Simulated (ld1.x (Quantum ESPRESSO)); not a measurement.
# Manganese: generating and testing a PAW potential

Do these settings give a usable potential? It is generated, then checked for transferability, scattering, ghosts and hardness.

The numbers are computed with ld1.x (Quantum ESPRESSO) 7.5 (LDA (PW92), scalar-relativistic, spin-unpolarised reference atom).

## 1. The design

Typed settings, in words:

```
element                 : manganese (Mn, Z = 25)
type                    : PAW
frozen core             : [Ar]
valence charge          : 7
reference configuration : 3d5 4s2 4p0
partial waves           : 4s (bound): rcut 2.85, rcutus 3.05 bohr; 4s channel at 0.05 Ry: rcut 2.85, rcutus 3.05 bohr; 4p (bound, empty): rcut 3.10, rcutus 4.25 bohr; 4p channel at 4.95 Ry: rcut 3.10, rcutus 4.25 bohr; 3d (bound): rcut 1.70, rcutus 2.20 bohr; 3d channel at 1.15 Ry: rcut 1.70, rcutus 2.20 bohr
local potential         : all-electron potential smoothed inside 3.25 bohr (lloc = -1)
core correction         : Bessel-smoothed model core inside 1.55 bohr
augmentation charge     : PSQ, inside the norm-conserving radii
```

## 2. Generation

Mn.in reads:

```
 &input
   title='Mn', zed=25., rel=1, dft='PW', iswitch=3,
   config='[Ar] 3d5 4s2 4p0',
   nld=3, rlderiv=4.60, eminld=-3.0, emaxld=5.0, deld=0.02
 /
 &inputp
   pseudotype=3, lpaw=.true., tm=.true., lloc=-1, rcloc=3.25,
   nlcc=.true., new_core_ps=.true., rcore=1.55,
   which_augfun='PSQ', rmatch_augfun_nc=.true.,
   file_pseudopw='Mn.UPF', file_wfcaegen='ae.wfc', file_wfcncgen='nc.wfc', file_beta='beta', file_chi='chi', file_wfcusgen='us.wfc'
 /
6
4S  1  0   2.00   0.00  2.85  3.05  0.0
4S  1  0   0.00   0.05  2.85  3.05  0.0
4P  2  1   0.00   0.00  3.10  4.25  0.0
4P  2  1   0.00   4.95  3.10  4.25  0.0
3D  3  2   5.00   0.00  1.70  2.20  0.0
3D  3  2   0.00   1.15  1.70  2.20  0.0
 &test
   configts(1)='3d5 4s2 4p0'
 /
```

Launch:

```
$ ld1.x < Mn.in > Mn.out
```

The output, Mn.out (without the banner and most projector matrices):

```text
     Program LD1 v.7.5
     --------------------------- All-electron run ----------------------------

     Mn
     scalar relativistic calculation

     atomic number is 25.00
     dft =PW   lsd =0 sic =0 latt =0  beta=0.20 tr2=1.0E-14
     Exchange-correlation= PW
                           (   1   4   0   0   0   0   0)
     mesh =1187 r(mesh) = 100.09544 a.u. xmin = -7.00 dx = 0.01250
     1 Ry =  13.60569312 eV, c = 137.03599908

     n l     nl                  e(Ry)          e(Ha)          e(eV)
     1 0     1S 1( 2.00)      -471.4646      -235.7323     -6414.6023
     2 0     2S 1( 2.00)       -54.5507       -27.2753      -742.1997
     2 1     2P 1( 6.00)       -46.2867       -23.1433      -629.7626
     3 0     3S 1( 2.00)        -6.2773        -3.1387       -85.4073
     3 1     3P 1( 6.00)        -4.0049        -2.0025       -54.4897
     3 2     3D 1( 5.00)        -0.5152        -0.2576        -7.0091
     4 0     4S 1( 2.00)        -0.3883        -0.1941        -5.2828
     4 1     4P 1( 0.00)        -0.1081        -0.0540        -1.4703

     final scf error:  1.7E-15 reached in  31 iterations

     Etot =   -2312.282994 Ry,   -1156.141497 Ha,  -31460.212834 eV

     Ekin =    2336.655913 Ry,    1168.327956 Ha,   31791.823283 eV
     Encl =   -5524.265963 Ry,   -2762.132982 Ha,  -75161.467427 eV
     Eh   =     974.776183 Ry,     487.388092 Ha,   13262.505612 eV
     Exc  =     -99.449127 Ry,     -49.724563 Ha,   -1353.074302 eV

     normalization and overlap integrals

     s(1S/1S) =  1.000000  <r> =   0.0610  <r2> =    0.0050  r(max) =   0.0400
     s(2S/2S) =  1.000000  <r> =   0.2801  <r2> =    0.0927  r(max) =   0.2331
     s(2P/2P) =  1.000000  <r> =   0.2474  <r2> =    0.0753  r(max) =   0.1885
     s(3S/3S) =  1.000000  <r> =   0.8532  <r2> =    0.8413  r(max) =   0.7361
     s(3P/3P) =  1.000000  <r> =   0.9054  <r2> =    0.9685  r(max) =   0.7547
     s(3D/3D) =  1.000000  <r> =   1.2224  <r2> =    2.0235  r(max) =   0.7547
     s(4S/4S) =  1.000000  <r> =   3.0688  <r2> =   10.9442  r(max) =   2.4747
     s(4P/4P) =  1.000000  <r> =   4.4068  <r2> =   23.2062  r(max) =   3.3825

     ------------------------ End of All-electron run ------------------------

     --------------------- Generating PAW atomic setup --------------------

      Generating local potential from pseudized AE potential:
      Matching radius rcloc =   3.2500

      Local pseudo, rcloc= 3.258 Estimated cut-off energy=     2.28 Ry

      Computing core charge for nlcc:

       r > 1.56 : true rho core
      Core charge pseudized with two Bessel functions
      Integrated core pseudo-charge :   6.53
      Wfc-us  4S rcutus= 3.023  Estimated cut-off energy=     5.14 Ry
      Wfc-us  4S rcutus= 3.023  Estimated cut-off energy=     6.26 Ry
      Wfc-us  4P rcutus= 4.289  Estimated cut-off energy=     4.20 Ry
      Wfc-us  4P rcutus= 4.289  Estimated cut-off energy=     4.55 Ry
      Wfc-us  3D rcutus= 2.184  Estimated cut-off energy=    24.69 Ry
      Wfc-us  3D rcutus= 2.184  Estimated cut-off energy=    21.05 Ry

     Required augmentation: PSQ   radius:    4.250000
      Problem with multipole  4  1:  4  1 l3=  2     -0.0000247

     Q pseudized with Bessel functions
     Expected ecutrho=     155.9477 due to l1=  1   l2=  2

     Estimated PAW energy = -119.327860 Ryd

     The PAW screened D coefficients
     0.48888     0.37997     0.00000     0.00000     0.00000     0.00000
     0.37997     0.29675     0.00000     0.00000     0.00000     0.00000
     0.00000     0.00000     0.06220    -0.36203     0.00000     0.00000
     0.00000     0.00000    -0.36203    -0.39243     0.00000     0.00000
     0.00000     0.00000     0.00000     0.00000    -1.39525    -0.02419
     0.00000     0.00000     0.00000     0.00000    -0.02419     0.23441

     The PAW descreened D coefficients (US)
     0.09296     0.04127     0.00000     0.00000     0.00000     0.00000
     0.04127     0.01506     0.00000     0.00000     0.00000     0.00000
     0.00000     0.00000    -0.00967     0.50038     0.00000     0.00000
     0.00000     0.00000     0.50038    -1.97729     0.00000     0.00000
     0.00000     0.00000     0.00000     0.00000     0.05664     0.80217
     0.00000     0.00000     0.00000     0.00000     0.80217     0.67040

     ------------------- End of pseudopotential generation -------------------

     [... the all-electron block is printed once more ...]


     Computing logarithmic derivative in   4.59466
     Computing logarithmic derivative in   4.59466
     Computing the partial wave expansion
     R is outside the sphere for l=    0 j= 0.00
     R is outside the sphere for l=    0 j= 0.00
     R is outside the sphere for l=    1 j= 0.00
     R is outside the sphere for l=    1 j= 0.00
     R is outside the sphere for l=    2 j= 0.00
     R is outside the sphere for l=    2 j= 0.00

     ---------------------- Testing the pseudopotential ----------------------

     Mn
     scalar relativistic calculation

     atomic number is 25.00   valence charge is  7.00
     dft = SLA  PW   NOGX NOGC   lsd =0 sic =0 latt =0  beta=0.20 tr2=1.0E-14
     mesh =1187 r(mesh) = 100.09544 xmin = -7.00 dx = 0.01250

     n l     nl             e AE (Ry)        e PS (Ry)    De AE-PS (Ry)
     3 2     3D   1( 5.00)       -0.51516       -0.51516        0.00000
     1 0     4S   1( 2.00)       -0.38828       -0.38828        0.00000
     2 1     4P   1( 0.00)       -0.10807       -0.10807        0.00000

     eps = 1.0E-16  iter =  4

     Etot =   -2312.282994 Ry,   -1156.141497 Ha,  -31460.212834 eV
     Etotps =  -119.327861 Ry,     -59.663931 Ha,   -1623.538259 eV

     Ekin =      66.374263 Ry,      33.187131 Ha,     903.067850 eV
     Encl =    -114.234167 Ry,     -57.117084 Ha,   -1554.235026 eV
     Ehrt =      27.981170 Ry,      13.990585 Ha,     380.703209 eV
     Ecxc =     -99.449126 Ry,     -49.724563 Ha,   -1353.074292 eV
     (Ecc =      -9.018823 Ry,      -4.509411 Ha,    -122.707334 eV)

     ---------------------- End of pseudopotential test ----------------------
```

It took 1.6 s on 1 thread of Neoverse-V2, shared host. This counts the later configuration tests of the new file too.

Partial waves on a coarse radial grid (AE all-electron, PS pseudo):

```
r (bohr)    4p AE   4p PS   3d AE   3d PS
   0.213   0.0816  0.0065  0.2727  0.0068
   0.425  -0.1051  0.0255  0.6818  0.0494
   0.638  -0.1834  0.0560  0.8664  0.1440
   0.850  -0.1426  0.0959  0.8777  0.2762
   1.062  -0.0488  0.1430  0.8110  0.4105
   1.275   0.0573  0.1948  0.7187  0.5076
   1.488   0.1568  0.2484  0.6245  0.5425
   1.700   0.2426  0.3008  0.5379  0.5185
   1.912   0.3135  0.3498  0.4613  0.4598
   2.125   0.3706  0.3935  0.3946  0.3946
   2.338   0.4149  0.4303  0.3373  0.3373
   2.550   0.4477  0.4592  0.2886  0.2886
   2.762   0.4710  0.4801  0.2469  0.2469
   2.975   0.4862  0.4934  0.2112  0.2112
   3.188   0.4943  0.4998  0.1806  0.1806
   3.400   0.4967  0.5004  0.1546  0.1546
   3.613   0.4942  0.4962  0.1323  0.1323
   3.825   0.4878  0.4886  0.1133  0.1133
   4.038   0.4781  0.4783  0.0969  0.0969
   4.250   0.4660  0.4660  0.0830  0.0830
   4.462   0.4519  0.4519  0.0711  0.0711
   4.675   0.4362  0.4362  0.0608  0.0608
   4.888   0.4193  0.4193  0.0520  0.0520
   5.100   0.4019  0.4019  0.0445  0.0445
   5.313   0.3838  0.3838  0.0380  0.0380
   5.525   0.3657  0.3657  0.0326  0.0326
```

(Part 1 of 2 ends here.)
